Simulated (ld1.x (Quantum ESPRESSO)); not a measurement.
**How the radius of the d waves shapes a TM potential for Zn**

Aim: generate and test one potential in full, then change the radius of the d waves and see what happens to hardness, ghosts and transferability.

Method: ld1.x (Quantum ESPRESSO) 7.5, LDA (PZ), scalar-relativistic.

### 1 The atom and the settings

The settings as typed:

```
element                 : zinc (Zn, Z = 30)
type                    : norm-conserving Troullier–Martins (Kleinman–Bylander form)
frozen core             : [Ar]
valence charge          : 12
reference configuration : 3d10 4s2 4p0
partial waves           : 4s (bound): rc 1.60 bohr; 3d (bound): rc 1.05 bohr; 4p (bound, empty): rc 1.90 bohr
local potential         : the p channel
core correction         : a·sin(br)/r model core, default radius (core density twice the valence density)
```

The outer shells as boxes (Hund's rule for the drawing; the calculation is spin-unpolarised):

```
[Ar] core
3d [↑↓][↑↓][↑↓][↑↓][↑↓]
4s [↑↓]
4p [  ][  ][  ]
```

The nodes and maxima of the atom's own shells, from an earlier all-electron run, set the scale for the radii.

All-electron outer shells of the reference configuration (LDA (PZ), scalar-relativistic, ld1.x):

```
shell  level (eV)  outermost node (bohr)  outermost maximum (bohr)
   3s     -128.62                   0.28                      0.59
   3p      -83.26                   0.25                      0.59
   3d      -10.42                      –                      0.56
   4s       -6.23                   0.85                      2.09
   4p       -1.23                   0.92                      3.04
```

### 2 The first potential

File Zn.in:

```
 &input
   title='Zn', zed=30., rel=1, dft='PZ', iswitch=3,
   config='[Ar] 3d10 4s2 4p0',
   nld=3, rlderiv=2.05, eminld=-3.0, emaxld=5.0, deld=0.02
 /
 &inputp
   pseudotype=2, tm=.true., lloc=1,
   nlcc=.true.,
   file_pseudopw='Zn.UPF', file_wfcaegen='ae.wfc', file_wfcncgen='nc.wfc', file_beta='beta', file_chi='chi'
 /
3
4S  1  0   2.00   0.00  1.60  1.60  0.0
3D  3  2  10.00   0.00  1.05  1.05  0.0
4P  2  1   0.00   0.00  1.90  1.90  0.0
 &test
   configts(1)='3d10 4s2 4p0'
 /
```

On the command line:

```console
$ ld1.x < Zn.in > Zn.out
```

Output in Zn.out (without the banner and most projector matrices):

```text
     Program LD1 v.7.5
     --------------------------- All-electron run ----------------------------

     Zn
     scalar relativistic calculation

     atomic number is 30.00
     dft =PZ   lsd =0 sic =0 latt =0  beta=0.20 tr2=1.0E-14
     Exchange-correlation= PZ
                           (   1   1   0   0   0   0   0)
     mesh =1201 r(mesh) =  99.36527 a.u. xmin = -7.00 dx = 0.01250
     1 Ry =  13.60569312 eV, c = 137.03599908

     n l     nl                  e(Ry)          e(Ha)          e(eV)
     1 0     1S 1( 2.00)      -698.7683      -349.3841     -9507.2266
     2 0     2S 1( 2.00)       -84.9778       -42.4889     -1156.1821
     2 1     2P 1( 6.00)       -73.7532       -36.8766     -1003.4636
     3 0     3S 1( 2.00)        -9.4537        -4.7269      -128.6247
     3 1     3P 1( 6.00)        -6.1195        -3.0598       -83.2607
     3 2     3D 1(10.00)        -0.7660        -0.3830       -10.4220
     4 0     4S 1( 2.00)        -0.4576        -0.2288        -6.2257
     4 1     4P 1( 0.00)        -0.0907        -0.0454        -1.2341

     final scf error:  8.3E-15 reached in  33 iterations

     Etot =   -3586.632149 Ry,   -1793.316075 Ha,  -48798.616369 eV

     Ekin =    3642.289282 Ry,    1821.144641 Ha,   49555.870230 eV
     Encl =   -8648.418389 Ry,   -4324.209195 Ha, -117667.726605 eV
     Eh   =    1557.020800 Ry,     778.510400 Ha,   21184.347187 eV
     Exc  =    -137.523841 Ry,     -68.761921 Ha,   -1871.107181 eV

     normalization and overlap integrals

     s(1S/1S) =  1.000000  <r> =   0.0504  <r2> =    0.0034  r(max) =   0.0329
     s(2S/2S) =  1.000000  <r> =   0.2266  <r2> =    0.0606  r(max) =   0.1894
     s(2P/2P) =  1.000000  <r> =   0.1985  <r2> =    0.0483  r(max) =   0.1513
     s(3S/3S) =  1.000000  <r> =   0.6823  <r2> =    0.5385  r(max) =   0.5908
     s(3P/3P) =  1.000000  <r> =   0.7141  <r2> =    0.6034  r(max) =   0.5908
     s(3D/3D) =  1.000000  <r> =   0.9120  <r2> =    1.1334  r(max) =   0.5620
     s(4S/4S) =  1.000000  <r> =   2.6302  <r2> =    8.1216  r(max) =   2.0882
     s(4P/4P) =  1.000000  <r> =   4.1466  <r2> =   21.1001  r(max) =   3.0383

     ------------------------ End of All-electron run ------------------------

     --------------------- Generating NC pseudopotential ---------------------

      Generating local pot.: lloc=1, matching radius rcloc =   1.9000

      Computing core charge for nlcc:

       r > 0.33 : true rho core
       r < 0.33 : rho core = a sin(br)/r    a=  58.34  b=   7.23

      Integrated core pseudo-charge :  11.02

      Wfc   4S  rcut= 1.606  Using Troullier-Martins method

      Wfc   3D  rcut= 1.050  Using Troullier-Martins method

     ------------------- End of pseudopotential generation -------------------

     [... the all-electron block is printed once more ...]


     Computing logarithmic derivative in   2.04945
     Computing logarithmic derivative in   2.04945
     Computing the partial wave expansion
     R is outside the sphere for l=    0 j= 0.00
       no projector for channel:   1
     R is outside the sphere for l=    2 j= 0.00

     ---------------------- Testing the pseudopotential ----------------------

     Zn
     scalar relativistic calculation

     atomic number is 30.00   valence charge is 12.00
     dft =PZ   lsd =0 sic =0 latt =0  beta=0.20 tr2=1.0E-14
     mesh =1201 r(mesh) =  99.36527 xmin = -7.00 dx = 0.01250

     n l     nl             e AE (Ry)        e PS (Ry)    De AE-PS (Ry)
     3 2     3D   1(10.00)       -0.76600       -0.76601        0.00001
     1 0     4S   1( 2.00)       -0.45758       -0.45758       -0.00000
     2 1     4P   1( 0.00)       -0.09070       -0.09070       -0.00000

     eps = 4.8E-15  iter =  8

     Etot =   -3586.632149 Ry,   -1793.316075 Ha,  -48798.616369 eV
     Etotps =  -154.503312 Ry,     -77.251656 Ha,   -2102.124647 eV

     Ekin =     187.050667 Ry,      93.525333 Ha,    2544.953969 eV
     Encl =    -226.069627 Ry,    -113.034814 Ha,   -3075.833974 eV
     Ehrt =     120.715070 Ry,      60.357535 Ha,    1642.412194 eV
     Ecxc =     -54.436339 Ry,     -27.218169 Ha,    -740.644123 eV
     (Ecc =     -28.043024 Ry,     -14.021512 Ha,    -381.544779 eV)
     Epseu=    -181.763082 Ry,     -90.881541 Ha,   -2473.012713 eV

     ---------------------- End of pseudopotential test ----------------------
```

It took 3.8 s on 1 thread, shared host. (Generation and the later configuration tests together.)

Partial waves on a coarse radial grid (AE all-electron, PS pseudo):

```csv
r (bohr),4s AE,4s PS
0.095,0.0952,0.0177
0.190,0.1468,0.0358
0.285,-0.0317,0.0547
0.380,-0.1999,0.0749
0.475,-0.2766,0.0967
0.570,-0.2671,0.1209
0.665,-0.1997,0.1480
0.760,-0.1015,0.1790
0.855,0.0085,0.2146
0.950,0.1181,0.2556
1.045,0.2207,0.3023
1.140,0.3126,0.3542
1.235,0.3926,0.4096
1.330,0.4603,0.4652
1.425,0.5163,0.5170
1.520,0.5615,0.5615
1.615,0.5969,0.5969
1.710,0.6236,0.6236
1.805,0.6426,0.6426
1.900,0.6550,0.6550
1.995,0.6616,0.6616
2.090,0.6633,0.6633
2.185,0.6607,0.6607
2.280,0.6546,0.6546
2.375,0.6455,0.6455
2.470,0.6340,0.6340
```

### 3 Transferability test

File Zn.test.in:

```
 &input
   title='Zn', zed=30., rel=1, dft='PZ', iswitch=2,
   config='[Ar] 3d10 4s2 4p0'
 /
 &test
   file_pseudo='Zn.UPF', nconf=10,
   configts(1)='3d10 4s2 4p0',
   configts(2)='3d10 4s1 4p0',
   configts(3)='3d10 4s0 4p0',
   configts(4)='3d9 4s0 4p0',
   configts(5)='3d10 4s0 4p2',
   configts(6)='3d8 4s0 4p0',
   configts(7)='3d10 4s1 4p1',
   configts(8)='3d9 4s2 4p0',
   configts(9)='3d10 4s1 4p0', lsdts(9)=1,
   configts(10)='3d9 4s0 4p0', lsdts(10)=1
 /
```

On the command line:

```console
$ ld1.x < Zn.test.in > Zn.test.out
```

Zn.test.out, the pseudopotential blocks, each with the warnings that came before it:

```text
     ---------------------- Testing the pseudopotential ----------------------

     Zn
     scalar relativistic calculation

     atomic number is 30.00   valence charge is 12.00
     dft =PZ   lsd =0 sic =0 latt =0  beta=0.20 tr2=1.0E-14
     mesh =1201 r(mesh) =  99.36527 xmin = -7.00 dx = 0.01250

     n l     nl             e AE (Ry)        e PS (Ry)    De AE-PS (Ry)
     3 2     3D   1(10.00)       -0.76600       -0.76601        0.00001
     1 0     4S   1( 2.00)       -0.45758       -0.45758       -0.00000
     2 1     4P   1( 0.00)       -0.09070       -0.09070       -0.00000

     eps = 3.8E-15  iter =  6

     Etot =   -3586.632149 Ry,   -1793.316075 Ha,  -48798.616369 eV
     Etotps =  -154.503310 Ry,     -77.251655 Ha,   -2102.124626 eV

     Ekin =     187.050668 Ry,      93.525334 Ha,    2544.953992 eV
     Encl =    -226.069627 Ry,    -113.034813 Ha,   -3075.833969 eV
     Ehrt =     120.715069 Ry,      60.357535 Ha,    1642.412189 eV
     Ecxc =     -54.436339 Ry,     -27.218169 Ha,    -740.644122 eV
     (Ecc =     -28.043024 Ry,     -14.021512 Ha,    -381.544779 eV)
     Epseu=    -181.763082 Ry,     -90.881541 Ha,   -2473.012716 eV

     ---------------------- End of pseudopotential test ----------------------

     ---------------------- Testing the pseudopotential ----------------------

     Zn
     [...]
     n l     nl             e AE (Ry)        e PS (Ry)    De AE-PS (Ry)
     3 2     3D   1(10.00)       -1.47867       -1.47594       -0.00273
     1 0     4S   1( 1.00)       -1.05453       -1.05617        0.00165
     2 1     4P   1( 0.00)       -0.58792       -0.58926        0.00134

     eps = 3.8E-15  iter =  8

     Etot =   -3585.883189 Ry,   -1792.941594 Ha,  -48788.426244 eV
     Etotps =  -153.753539 Ry,     -76.876770 Ha,   -2091.923468 eV
     dEtot_ae =       0.748960 Ry
     dEtot_ps =       0.749771 Ry,   Delta E=      -0.000811 Ry

     [...]
     ---------------------- End of pseudopotential test ----------------------

     ---------------------- Testing the pseudopotential ----------------------

     Zn
     [...]
     n l     nl             e AE (Ry)        e PS (Ry)    De AE-PS (Ry)
     3 2     3D   1(10.00)       -2.29479       -2.28710       -0.00769  !
     1 0     4S   1( 0.00)       -1.70832       -1.71235        0.00402
     2 1     4P   1( 0.00)       -1.15374       -1.15923        0.00549  !

     eps = 6.2E-15  iter =  8

     Etot =   -3584.503714 Ry,   -1792.251857 Ha,  -48769.657528 eV
     Etotps =  -152.371131 Ry,     -76.185566 Ha,   -2073.114853 eV
     dEtot_ae =       2.128436 Ry
     dEtot_ps =       2.132179 Ry,   Delta E=      -0.003743 Ry

     [...]
     ---------------------- End of pseudopotential test ----------------------

     ---------------------- Testing the pseudopotential ----------------------

     Zn
     [...]
     n l     nl             e AE (Ry)        e PS (Ry)    De AE-PS (Ry)
     3 2     3D   1( 9.00)       -3.75316       -3.84023        0.08706  !
     1 0     4S   1( 0.00)       -2.62200       -2.61746       -0.00455
     2 1     4P   1( 0.00)       -1.95557       -1.96486        0.00928  !

     eps = 7.1E-16  iter =  8

     Etot =   -3581.498312 Ry,   -1790.749156 Ha,  -48728.766951 eV
     Etotps =  -149.329921 Ry,     -74.664960 Ha,   -2031.737073 eV
     dEtot_ae =       5.133838 Ry
     dEtot_ps =       5.173390 Ry,   Delta E=      -0.039552 Ry

     [...]
     ---------------------- End of pseudopotential test ----------------------

     ---------------------- Testing the pseudopotential ----------------------

     Zn
     [...]
     n l     nl             e AE (Ry)        e PS (Ry)    De AE-PS (Ry)
     3 2     3D   1(10.00)       -1.05773       -1.05563       -0.00210
     1 0     4S   1( 0.00)       -0.64255       -0.64289        0.00034
     2 1     4P   1( 2.00)       -0.22041       -0.22048        0.00007

     eps = 4.9E-15  iter = 14

     Etot =   -3585.841724 Ry,   -1792.920862 Ha,  -48787.862086 eV
     Etotps =  -153.712303 Ry,     -76.856152 Ha,   -2091.362426 eV
     dEtot_ae =       0.790425 Ry
     dEtot_ps =       0.791007 Ry,   Delta E=      -0.000582 Ry

     [...]
     ---------------------- End of pseudopotential test ----------------------

     Warning: n=3, l=2 expected 0 nodes, found 1
     ---------------------- Testing the pseudopotential ----------------------

     Zn
     [...]
     n l     nl             e AE (Ry)        e PS (Ry)    De AE-PS (Ry)
     3 2     3D   1( 8.00)       -5.41473       -5.63211        0.21737  !
     1 0     4S   1( 0.00)       -3.64176       -3.61961       -0.02215  !
     2 1     4P   1( 0.00)       -2.87536       -2.90885        0.03349  !

     eps = 7.0E-16  iter =  7

     Etot =   -3576.930517 Ry,   -1788.465259 Ha,  -48666.618937 eV
     Etotps =  -144.611254 Ry,     -72.305627 Ha,   -1967.536341 eV
     dEtot_ae =       9.701632 Ry
     dEtot_ps =       9.892057 Ry,   Delta E=      -0.190424 Ry

     [...]
     ---------------------- End of pseudopotential test ----------------------

     ---------------------- Testing the pseudopotential ----------------------

     Zn
     [...]
     n l     nl             e AE (Ry)        e PS (Ry)    De AE-PS (Ry)
     3 2     3D   1(10.00)       -0.92554       -0.92478       -0.00076
     1 0     4S   1( 1.00)       -0.56192       -0.56234        0.00042
     2 1     4P   1( 1.00)       -0.16595       -0.16606        0.00011

     eps = 7.8E-15  iter = 12

     Etot =   -3586.251149 Ry,   -1793.125574 Ha,  -48793.432591 eV
     Etotps =  -154.122081 Ry,     -77.061041 Ha,   -2096.937740 eV
     dEtot_ae =       0.381001 Ry
     dEtot_ps =       0.381229 Ry,   Delta E=      -0.000228 Ry

     [...]
     ---------------------- End of pseudopotential test ----------------------

     ---------------------- Testing the pseudopotential ----------------------

     Zn
     [...]
     n l     nl             e AE (Ry)        e PS (Ry)    De AE-PS (Ry)
     3 2     3D   1( 9.00)       -1.95762       -2.05072        0.09311  !
     1 0     4S   1( 2.00)       -1.19109       -1.19089       -0.00019
     2 1     4P   1( 0.00)       -0.67669       -0.67662       -0.00007

     eps = 8.8E-15  iter = 11

     Etot =   -3585.294081 Ry,   -1792.647041 Ha,  -48780.411025 eV
     Etotps =  -153.123981 Ry,     -76.561991 Ha,   -2083.357901 eV
     dEtot_ae =       1.338068 Ry
     dEtot_ps =       1.379329 Ry,   Delta E=      -0.041261 Ry

     [...]
     ---------------------- End of pseudopotential test ----------------------

     ---------------------- Testing the pseudopotential ----------------------

     Zn
     [...]
     n l     nl             e AE (Ry)        e PS (Ry)    De AE-PS (Ry)
     3 2     3D   1( 5.00)       -1.48160       -1.47848       -0.00313
     1 0     4S   1( 1.00)       -1.08507       -1.08665        0.00157
     2 1     4P   1( 0.00)       -0.61408       -0.61543        0.00135
     3 2     3D   2( 5.00)       -1.46749       -1.46460       -0.00289
     1 0     4S   2( 0.00)       -1.00933       -1.01104        0.00171
     2 1     4P   2( 0.00)       -0.54694       -0.54834        0.00140

     eps = 4.1E-15  iter =  9

     Etot =   -3585.901422 Ry,   -1792.950711 Ha,  -48788.674322 eV
     Etotps =  -153.771750 Ry,     -76.885875 Ha,   -2092.171243 eV
     dEtot_ae =       0.730727 Ry
     dEtot_ps =       0.731560 Ry,   Delta E=      -0.000833 Ry

     [...]
     ---------------------- End of pseudopotential test ----------------------

     BEWARE! Errors in PS-KS equations
     ---------------------- Testing the pseudopotential ----------------------

     Zn
     [...]
     n l     nl             e AE (Ry)        e PS (Ry)    De AE-PS (Ry)
     3 2     3D   1( 5.00)       -3.79130       -3.87956        0.08826  !
     1 0     4S   1( 0.00)       -2.63245       -2.62720       -0.00525  !
     2 1     4P   1( 0.00)       -1.96320       -1.97260        0.00940  !
     3 2     3D   2( 4.00)       -3.71136       -3.79722        0.08586  !
     1 0     4S   2( 0.00)       -2.61059       -2.60684       -0.00375
     2 1     4P   2( 0.00)       -1.94721       -1.95644        0.00922  !

     eps = 4.2E-15  iter =  9

     Etot =   -3581.518294 Ry,   -1790.759147 Ha,  -48729.038816 eV
     Etotps =  -149.350501 Ry,     -74.675251 Ha,   -2032.017091 eV
     dEtot_ae =       5.113856 Ry
     dEtot_ps =       5.152809 Ry,   Delta E=      -0.038953 Ry

     [...]
     ---------------------- End of pseudopotential test ----------------------
```

1 test gave no usable energy difference.

Excitation and ionisation energies from 3d10 4s2 4p0, with the error of the potential. Spin-polarised rows fill open shells by Hund's rule and count from the unpolarised reference. A star marks tests that logged a warning. The frozen-core shift comes from a second all-electron run, not shown, with the core orbitals held at their reference shape; it is that run's ΔE less the relaxed one.

| valence configuration | charge | ΔE all-electron (eV) | error AE − PS (meV) | frozen-core shift (meV) |
| --- | --- | --- | --- | --- |
| 3d10 4s1 4p0 | +1 | 10.190 | -11 | n/a |
| 3d10 4s0 4p0 | +2 | 28.959 | -51 | n/a |
| 3d9 4s0 4p0 | +3 | 69.849 | -538 | n/a |
| 3d10 4s0 4p2 | 0 | 10.754 | -7.9 | n/a |
| 3d8 4s0 4p0 * | +4 | 131.997 | -2591 | +955 |
| 3d10 4s1 4p1 | 0 | 5.184 | -3.1 | +1.0 |
| 3d9 4s2 4p0 | +1 | 18.205 | -561 | +114 |
| 3d10 4s1 4p0 (spin-polarised) | +1 | 9.942 | -11 | +2.8 |

### 4 Logarithmic derivatives

Taken from the files of the generation run. The phase is arctan(r·u′/u) with u = r·R, unwrapped, with energies in Ry. A pole is an energy at which the radial function vanishes at the test radius. The pseudo phase is shifted by a multiple of π to meet the all-electron one at the reference energy. Levels narrower than the energy grid can be missing from the poles. The last column is the largest difference on the grid between −1 and +1 Ry.

| channel | radius (bohr) | reference (Ry) | poles AE | poles PS | window around the reference with phases within 0.05 rad (Ry) | largest difference near zero (rad) |
| --- | --- | --- | --- | --- | --- | --- |
| s | 2.05 | -0.46 | 3.10 | 3.79 | below 4.1 | 0.019 |
| p | 2.05 | -0.09 | 4.53 | 3.89 | below 4.1 | 0.022 |
| d | 2.05 | -0.77 | -0.56 | -0.54 | below 0.4 | 0.078 |

Phases (rad) along the scan:

```
E (Ry)    d AE    d PS    s AE    s PS
 -3.00   1.299   1.308   1.210   1.218
 -2.52   1.272   1.284   1.158   1.166
 -2.04   1.232   1.247   1.081   1.089
 -1.56   1.152   1.173   0.956   0.964
 -1.08   0.811   0.851   0.727   0.732
 -0.60  -1.520  -1.510   0.263   0.264
 -0.12  -1.782  -1.753  -0.450  -0.446
  0.36  -1.883  -1.834  -0.963  -0.949
  0.84  -1.974  -1.896  -1.218  -1.199
  1.32  -2.091  -1.960  -1.356  -1.333
  1.80  -2.278  -2.041  -1.441  -1.415
  2.28  -2.625  -2.152  -1.500  -1.470
  2.76  -3.235  -2.324  -1.545  -1.511
  3.24  -3.850  -2.606  -1.581  -1.542
  3.72  -4.199  -3.053  -1.612  -1.567
  4.20  -4.384  -3.573  -1.641  -1.589
  4.68  -4.493  -3.960  -1.669  -1.608
```

### 5 Plane-wave convergence, by spherical Bessel functions

This step uses the generator's waves and projectors in a separate script. Basis: spherical Bessel functions vanishing at 20 bohr, q² up to the cutoff; potential fixed at the reference.

All-electron valence levels (Ry): 4s -0.4576, 3d -0.7660, 4p -0.0907. The lowest levels of each channel (Ry) by cutoff; the last column sums, over occupied levels, occupation times the distance from the level at 400 Ry. A positive value at high cutoff is not a bound level.

| cutoff (Ry) | s #1 | s #2 | d #1 | p #1 | f #1 | Σ f·Δε (mRy) |
| --- | --- | --- | --- | --- | --- | --- |
| 8 | -21.4080 | -0.4430 | 0.0682 | -0.0897 | 0.1157 | 8370.8 |
| 25 | -31.3727 | -0.4552 | 0.0682 | -0.0906 | 0.1157 | 8346.2 |
| 50 | -37.1110 | -0.4572 | 0.0681 | -0.0907 | 0.1157 | 8341.0 |
| 100 | -38.7627 | -0.4576 | -0.1039 | -0.0907 | 0.1157 | 6620.9 |
| 180 | -38.9087 | -0.4576 | -0.7581 | -0.0907 | 0.1157 | 78.7 |
| 230 | -38.9187 | -0.4576 | -0.7656 | -0.0907 | 0.1157 | 3.4 |
| 400 | -38.9214 | -0.4576 | -0.7660 | -0.0907 | 0.1157 | 0.0 |

The sum stays within 10 mRy from 230 Ry and within 1 mRy only somewhere over 300 Ry. The sum leaves out empty levels, which can need more. Ghost test: ghost state, bound below the all-electron valence or empty levels of the same l: s at -529.6 eV.

(Continued in part 2 of 2.)
